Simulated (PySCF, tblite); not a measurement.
**C4H5N3O2: geometry, infrared bands and NMR shifts**

Wanted: the infrared bands and NMR shifts of C4H5N3O2 (`COC(=O)c1cn[nH]n1`), by calculation.

Computed with tblite 0.8.0 and PySCF 2.14.0, with density-fitted response routines of our own, on a single molecule in the gas phase. Atoms count from 0, in the outputs and in this text.

## (1) Starting geometry

14 atoms, charge 0, multiplicity 1; geometry from: force field or distance geometry start.

Bonds of the start (Å): C0–O1 1.41, O1–C2 1.39, C2–O3 1.22, C2–C4 1.45, C4–C5 1.41, C5–N6 1.34, N6–N7 1.34, N7–N8 1.34, N8–C4 1.35, C0–H9 1.10, C0–H10 1.10, C0–H11 1.10, C5–H12 1.08, N7–H13 1.01.

## (2) Geometry optimisation with GFN2-xTB

Job settings and geometry (Å):

```
{"job": {"kind": "relax", "xc": "GFN2-xTB", "basis": "xTB"}, "charge": 0, "multiplicity": 1}
C     -2.755800     0.350300    -0.291800
O     -1.368700     0.624100    -0.338600
C     -0.575000    -0.406500     0.138100
O     -1.027400    -1.461000     0.544500
C      0.843100    -0.109000     0.093700
C      1.887900    -0.960500     0.490800
N      3.076800    -0.363500     0.305200
N      2.704500     0.820800    -0.195900
N      1.390200     1.041500    -0.361500
H     -3.099400     0.182000     0.742900
H     -3.290400     1.228800    -0.682900
H     -3.013000    -0.508400    -0.922600
H      1.834400    -1.957900     0.914400
H      3.392200     1.518900    -0.458500
```

Started as:

```sh
> OMP_NUM_THREADS=1 python probes_run.py task.json out
```

The driver reads the jobs from task.json and runs them one after another.

Log:

```text
step      E/eV     max force
  0    -761.44208    2.606
  1    -761.59899    1.187
  2    -761.61118    0.776
  3    -761.61835    0.262
  4    -761.62072    0.230
  5    -761.62470    0.211
  6    -761.62688    0.114
  7    -761.62783    0.059
  8    -761.62827    0.063
  9    -761.62866    0.066
 10    -761.62905    0.055
 11    -761.62937    0.045
 12    -761.62963    0.047
 13    -761.62989    0.054
 14    -761.63013    0.040
 15    -761.63030    0.044
 16    -761.63043    0.042
 17    -761.63057    0.039
 18    -761.63076    0.042
 19    -761.63097    0.042
 20    -761.63120    0.038
 21    -761.63148    0.041
 22    -761.63183    0.052
 23    -761.63218    0.053
 24    -761.63241    0.036
 25    -761.63251    0.020
 26    -761.63257    0.023
 27    -761.63261    0.019
 28    -761.63263    0.009
```

Hardware: 1 thread of AMD EPYC 9R45, shared host.

Relaxation path:

| step | energy from step 0 (eV) | largest force (eV/Å) |
| --- | --- | --- |
| 0 | 0.0000 | 2.6055 |
| 1 | -0.1569 | 1.1872 |
| 2 | -0.1691 | 0.7759 |
| 3 | -0.1763 | 0.2615 |
| 4 | -0.1786 | 0.2302 |
| 5 | -0.1826 | 0.2107 |
| 6 | -0.1848 | 0.1144 |
| 7 | -0.1857 | 0.0593 |
| 8 | -0.1862 | 0.0628 |
| 9 | -0.1866 | 0.0662 |
| 10 | -0.1870 | 0.0552 |
| 11 | -0.1873 | 0.0451 |
| 12 | -0.1875 | 0.0473 |
| 13 | -0.1878 | 0.0540 |
| 14 | -0.1880 | 0.0399 |
| 15 | -0.1882 | 0.0440 |
| 16 | -0.1884 | 0.0420 |
| 17 | -0.1885 | 0.0393 |
| 18 | -0.1887 | 0.0421 |
| 19 | -0.1889 | 0.0421 |
| 20 | -0.1891 | 0.0379 |
| 21 | -0.1894 | 0.0406 |
| 22 | -0.1898 | 0.0517 |
| 23 | -0.1901 | 0.0526 |
| 24 | -0.1903 | 0.0356 |
| 25 | -0.1904 | 0.0197 |
| 26 | -0.1905 | 0.0233 |
| 27 | -0.1905 | 0.0189 |
| 28 | -0.1905 | 0.0095 |

Close pairs (by a distance rule), those that changed most:

| bond | before (Å) | after (Å) | change (Å) |
| --- | --- | --- | --- |
| O1–C2 | 1.385 | 1.333 | -0.052 |
| N7–N8 | 1.343 | 1.304 | -0.039 |
| C5–N6 | 1.343 | 1.318 | -0.025 |
| N6–N7 | 1.339 | 1.316 | -0.023 |
| C4–N8 | 1.353 | 1.332 | -0.021 |
| C2–C4 | 1.450 | 1.471 | +0.021 |
| C5–H12 | 1.085 | 1.069 | -0.016 |
| C0–H10 | 1.100 | 1.087 | -0.014 |

The final coordinates are the input of the step that follows.

## (3) Harmonic vibrations with GFN2-xTB

Job settings and geometry (Å):

```
{"job": {"kind": "ir", "xc": "GFN2-xTB", "basis": "xTB"}, "charge": 0, "multiplicity": 1}
C     -2.742143     0.369287    -0.297095
O     -1.337923     0.579107    -0.310085
C     -0.598258    -0.432000     0.145661
O     -1.050491    -1.473592     0.554193
C      0.841347    -0.135786     0.096875
C      1.904343    -0.972169     0.501548
N      3.033439    -0.324582     0.292194
N      2.659321     0.832581    -0.209618
N      1.373573     1.000726    -0.348319
H     -3.088987     0.186609     0.722559
H     -3.187928     1.275840    -0.697570
H     -3.001834    -0.493768    -0.914394
H      1.869400    -1.958781     0.910852
H      3.325463     1.546054    -0.468968
```

Log:

```text
mode    cm-1     km/mol
  1      42.7      1.58
  2      68.7      0.27
  3     120.7      1.20
  4     125.5      1.96
  5     249.8      5.01
  6     282.6     13.93
  7     388.7      0.79
  8     488.2      3.15
  9     618.4      0.34
 10     630.5     16.18
 11     697.8     91.49
 12     744.4     18.17
 13     788.9     23.04
 14     848.8      5.45
 15     949.1     27.61
 16     974.6     59.95
 17    1029.5     26.53
 18    1072.8      0.72
 19    1123.5      1.58
 20    1142.5    133.21
 21    1148.4     10.05
 22    1168.8     77.39
 23    1212.1    193.78
 24    1338.2     29.02
 25    1362.2      3.33
 26    1386.7      3.93
 27    1425.9     44.46
 28    1440.4      8.45
 29    1461.5      4.66
 30    1502.5    119.46
 31    1747.2    386.31
 32    2972.3     14.51
 33    2984.6     15.58
 34    3048.0      7.30
 35    3212.9      0.75
 36    3432.3     44.24
```

The strongest bands and the atoms that carry them (share of the mass-weighted mode):

| cm⁻¹ | km/mol | atoms |
| --- | --- | --- |
| 698 | 91.5 | H13 67 %, N6 14 % |
| 975 | 60.0 | N8 18 %, C0 18 %, O1 13 %, C2 11 % |
| 1142 | 133.2 | O1 14 %, N6 14 %, H10 13 %, N7 13 % |
| 1169 | 77.4 | H13 26 %, O1 21 %, C2 12 %, N8 10 % |
| 1212 | 193.8 | C2 26 %, N8 21 %, O1 12 %, H13 11 % |
| 1426 | 44.5 | C4 42 %, N6 23 %, C5 20 % |
| 1502 | 119.5 | C4 41 %, C5 23 %, N8 17 %, N6 12 % |
| 1747 | 386.3 | C2 63 %, O3 35 % |

## (4) NMR shieldings: PBE0/pcSseg-1

The job, as its differences from that of step 3:

```diff
@@ -1,2 +1,2 @@
-{"job": {"kind": "ir", "xc": "GFN2-xTB", "basis": "xTB"}, "charge": 0, "multiplicity": 1}
+{"job": {"kind": "nmr", "xc": "PBE0", "basis": "pcSseg-1"}, "charge": 0, "multiplicity": 1}
 C     -2.742143     0.369287    -0.297095
```

Method: GIAO PBE0/pcSseg-1 NMR shielding, non-relativistic, gas phase.

Log:

```text
coarse grid: 12808 points
cycle   1  E = -469.3031212691  dE =  2.013e+00  |g| = 9.403e-01  |ddm| = 3.646e+00
cycle   2  E = -468.8958980821  dE =  4.072e-01  |g| = 1.732e+00  |ddm| = 2.369e+00
cycle   3  E = -469.4580343715  dE = -5.621e-01  |g| = 2.969e-01  |ddm| = 1.766e+00
cycle   4  E = -469.4725038666  dE = -1.447e-02  |g| = 1.188e-01  |ddm| = 2.876e-01
cycle   5  E = -469.4749058628  dE = -2.402e-03  |g| = 2.113e-02  |ddm| = 7.651e-02
cycle   6  E = -469.4749566324  dE = -5.077e-05  |g| = 1.429e-02  |ddm| = 2.448e-02
cycle   7  E = -469.4749990015  dE = -4.237e-05  |g| = 2.307e-03  |ddm| = 1.165e-02
cycle   8  E = -469.4750000746  dE = -1.073e-06  |g| = 7.138e-04  |ddm| = 2.252e-03
final grid: 127088 points
cycle   9  E = -469.5442044341  dE = -2.155e-05  |g| = 1.311e-02  |ddm| = 3.090e-02
cycle  10  E = -469.5441629139  dE =  4.152e-05  |g| = 2.007e-02  |ddm| = 2.424e-02
cycle  11  E = -469.5442349891  dE = -7.208e-05  |g| = 2.757e-03  |ddm| = 1.590e-02
cycle  12  E = -469.5442363666  dE = -1.378e-06  |g| = 5.704e-04  |ddm| = 2.184e-03
cycle  13  E = -469.5442364245  dE = -5.785e-08  |g| = 1.503e-04  |ddm| = 5.025e-04
cycle  14  E = -469.5442364286  dE = -4.142e-09  |g| = 5.677e-05  |ddm| = 1.351e-04
cycle  15  E = -469.5442364292  dE = -5.614e-10  |g| = 2.372e-05  |ddm| = 5.093e-05
converged SCF energy = -469.5442364292

GIAO shielding tensors (ppm)
atom      isotropic    diamagn.    paramagn.     s11        s22        s33       span
  0 C      133.018     242.192    -109.174    103.613    117.973    177.467     73.854
  1 O      148.843     401.075    -252.232    -31.184    238.151    239.561    270.745
  2 C       18.154     248.409    -230.255    -81.024     63.292     72.193    153.217
  3 O      -88.642     403.590    -492.232   -343.985   -237.450    315.508    659.493
  4 C       41.103     247.604    -206.501    -28.469     38.639    113.139    141.608
  5 C       43.520     249.226    -205.706    -42.295     35.376    137.478    179.774
  6 N      -96.011     327.616    -423.626   -341.998   -129.500    183.466    525.463
  7 N        3.690     326.593    -322.903   -122.259     48.821     84.508    206.767
  8 N     -105.539     323.169    -428.708   -385.203   -124.433    193.019    578.222
  9 H       27.511      27.782      -0.270     23.850     25.275     33.408      9.558
 10 H       27.681      27.564       0.117     23.687     26.413     32.942      9.255
 11 H       27.508      27.779      -0.271     23.851     25.276     33.399      9.548
 12 H       23.353      29.931      -6.578     20.817     22.877     26.365      5.548
 13 H       20.668      31.241     -10.572     14.764     23.095     24.146      9.382
```

Run time: 14 s. Hardware: 1 thread of AMD EPYC 9R45, shared host; peak memory 0.79 GiB.

The references, computed at this level on geometries of the same kind, shield at (ppm): ¹H TMS 31.72, ¹³C TMS 186.9, ¹⁵N NH3 267.7, ¹⁷O H2O 336.1. Their shielding less the atom's gives the shift. The references are single molecules in the gas phase, so shifts against H2O, NH3 or PH3 are not on the usual liquid scales. Atoms listed in one row are averaged.

| atoms | environment | σ (ppm) | δ (ppm) | δ scaled to CDCl3 |
| --- | --- | --- | --- | --- |
| C2 | ester carbonyl carbon | 18.2 | 168.8 | 162.8 |
| C4 | substituted aromatic carbon next to a ring nitrogen | 41.1 | 145.8 | 140.4 |
| C5 | aromatic CH next to a ring nitrogen | 43.5 | 143.4 | 138.0 |
| C0 | methyl carbon bonded to O | 133.0 | 53.9 | 50.7 |
| H13 | hydrogen on a pyrrole-type ring nitrogen | 20.67 | 11.05 | – |
| H12 | hydrogen on an aromatic CH next to a ring nitrogen | 23.35 | 8.36 | 7.99 |
| H9, H10, H11 | hydrogen on a methyl carbon bonded to O | 27.57 | 4.15 | 4.02 |
| O3 | ester carbonyl oxygen | -88.6 | 424.7 | – |
| O1 | ester alkoxy oxygen | 148.8 | 187.2 | – |
| N8 | pyridine-type nitrogen of an azole | -105.5 | 373.3 | – |
| N6 | pyridine-type nitrogen of an azole | -96.0 | 363.7 | – |
| N7 | pyrrole-type ring nitrogen | 3.7 | 264.0 | – |

The scaled column applies a straight-line fit of computed shieldings to shifts measured in CDCl3 (root-mean-square error 0.16 ppm for H, 1.9 ppm for C).

The run also stored atomic charges by several schemes (e):

| atoms | Mulliken | IAO | Hirshfeld | ESP fit |
| --- | --- | --- | --- | --- |
| C0 | -0.03 | -0.21 | -0.03 | -0.28 |
| O1 | -0.46 | -0.32 | -0.10 | -0.23 |
| C2 | 0.56 | 0.51 | 0.20 | 0.68 |
| O3 | -0.41 | -0.47 | -0.26 | -0.56 |
| C4 | 0.00 | -0.01 | 0.00 | 0.05 |
| C5 | 0.12 | -0.08 | -0.01 | 0.20 |
| N6 | -0.23 | -0.22 | -0.13 | -0.59 |
| N7 | 0.00 | 0.01 | 0.05 | 0.56 |
| N8 | -0.25 | -0.20 | -0.12 | -0.59 |

Mayer bond orders: C0–O1 0.87, O1–C2 1.13, C2–O3 1.94, C2–C4 0.93, C4–C5 1.28, C5–N6 1.55, N6–N7 1.23, N7–N8 1.29, N8–C4 1.44.

Ring of atoms C4, C5, N6, N7, N8: NICS(0) -14.0, NICS(1) -13.5, NICS(1)zz -33.8 ppm.

The fields below are evaluated on a grid from the run's orbitals.

Frontier orbitals at PBE0/pcSseg-1, with the share of their density that lies nearest to each atom:

| orbital | energy (eV) | lies on |
| --- | --- | --- |
| HOMO | -8.38 | C4 30 %; N7 25 %; C5 22 % |
| LUMO | -1.19 | N8 26 %; C2 20 %; O3 15 % |

ELF in a plane through or near 12 of the atoms.

Values, 10 rows by 14 columns:
```
0.00 0.00 0.00 0.00 0.00 0.00 0.00 0.00 0.00 0.00 0.00 0.00 0.00 0.00
0.00 0.00 0.00 0.00 0.00 0.00 0.00 0.00 0.00 0.00 0.00 0.00 0.00 0.00
0.00 0.00 0.07 0.67 0.01 0.36 0.46 0.00 0.00 0.00 0.06 0.04 0.00 0.00
0.00 0.00 0.79 1.00 0.39 0.88 0.93 0.02 0.66 0.08 0.96 1.00 0.32 0.00
0.00 0.00 0.05 0.50 0.23 0.59 0.66 0.04 0.57 0.77 0.43 0.78 0.07 0.00
0.00 0.25 0.94 0.35 0.74 0.76 0.18 0.53 0.53 0.21 0.68 0.28 0.01 0.00
0.00 0.05 0.73 0.50 0.35 0.41 0.17 0.53 0.73 0.42 0.05 0.04 0.00 0.00
0.00 0.00 0.00 0.04 0.99 0.99 0.01 0.83 0.87 0.66 0.01 0.00 0.00 0.00
0.00 0.00 0.00 0.00 0.58 0.55 0.00 0.09 0.11 0.02 0.00 0.00 0.00 0.00
0.00 0.00 0.00 0.00 0.00 0.00 0.00 0.00 0.00 0.00 0.00 0.00 0.00 0.00
```
The map spans 11.7 Å across and 9.4 Å up, centred on the molecule. Atoms in the plane (x, y in Å): C0 (2.8, 0.3), O1 (1.4, 0.6), C2 (0.6, -0.5), O3 (1.0, -1.6), C4 (-0.8, -0.1), C5 (-2.0, -1.0), N6 (-3.1, -0.3), N7 (-2.6, 1.0), N8 (-1.3, 1.1), H10 (3.3, 1.3), H12 (-2.0, -2.1), H13 (-3.3, 1.7).

log10 of the density (e/Å³) in the same plane.

Ten even steps from '0' (-4.0) to '9' (1.8):
```
0000000000000000000000000000
0000000000000000000000000000
0000000000000000000000000000
0000012212222100000011000000
0001233333343211111222210000
0002456555555433333344432100
0012467766776544554556543100
0013457877986556776677653200
0023457877776556897777643200
0124567776777667887797543100
0134578876788779766666542100
0134567777776678765555432100
0023456679765567775444321000
0012334567654568876432210000
0001223567654467765421100000
0000012445433345544210000000
0000001233322233332100000000
0000000112110011110000000000
0000000000000000000000000000
0000000000000000000000000000
```
The map spans 11.7 Å across and 9.4 Å up, centred on the molecule. Atoms in the plane (x, y in Å): C0 (2.8, 0.3), O1 (1.4, 0.6), C2 (0.6, -0.5), O3 (1.0, -1.6), C4 (-0.8, -0.1), C5 (-2.0, -1.0), N6 (-3.1, -0.3), N7 (-2.6, 1.0), N8 (-1.3, 1.1), H10 (3.3, 1.3), H12 (-2.0, -2.1), H13 (-3.3, 1.7).

On the surface of density 0.002 e/bohr³ the electrostatic potential runs from -1.54 V near O3 to 2.59 V near H13.

## (5) Summary of results

```
                                 quantity                          value
strongest single infrared mode (GFN2-xTB)          1747 cm⁻¹, 386 km/mol
             zero-point energy (GFN2-xTB)                  61.8 kcal/mol
   ¹³C shifts against TMS (PBE0/pcSseg-1)  168.8, 145.8, 143.4, 53.9 ppm
    ¹H shifts against TMS (PBE0/pcSseg-1)          11.05, 8.36, 4.15 ppm
   ¹⁷O shifts against H2O (PBE0/pcSseg-1)               424.7, 187.2 ppm
   ¹⁵N shifts against NH3 (PBE0/pcSseg-1)        373.3, 363.7, 264.0 ppm
    surface potential, least and greatest             -1.54 V and 2.59 V
```

**Reading.** Over 28 steps the energy fell by 0.191 eV; of the bonded pairs, O1–C2 changed most, 1.385 to 1.333 Å. All 36 modes are real, so the xTB geometry is a minimum. The strongest single mode, at 1747 cm⁻¹, moves mainly C2 and O3. GFN2-xTB is a fitted tight-binding method: band positions and strengths are rough. Its intensities can rank the bands wrongly. At PBE0/pcSseg-1: The widest tensor belongs to O3: span 659 ppm, with a paramagnetic part of -492 ppm. NICS(1)zz of -34 ppm above the planar ring from C4 marks a diatropic (aromatic) ring current. By nearest atom (PBE0/pcSseg-1), the HOMO sits on C4 30 %; N7 25 % and the LUMO on N8 26 %; C2 20 %.
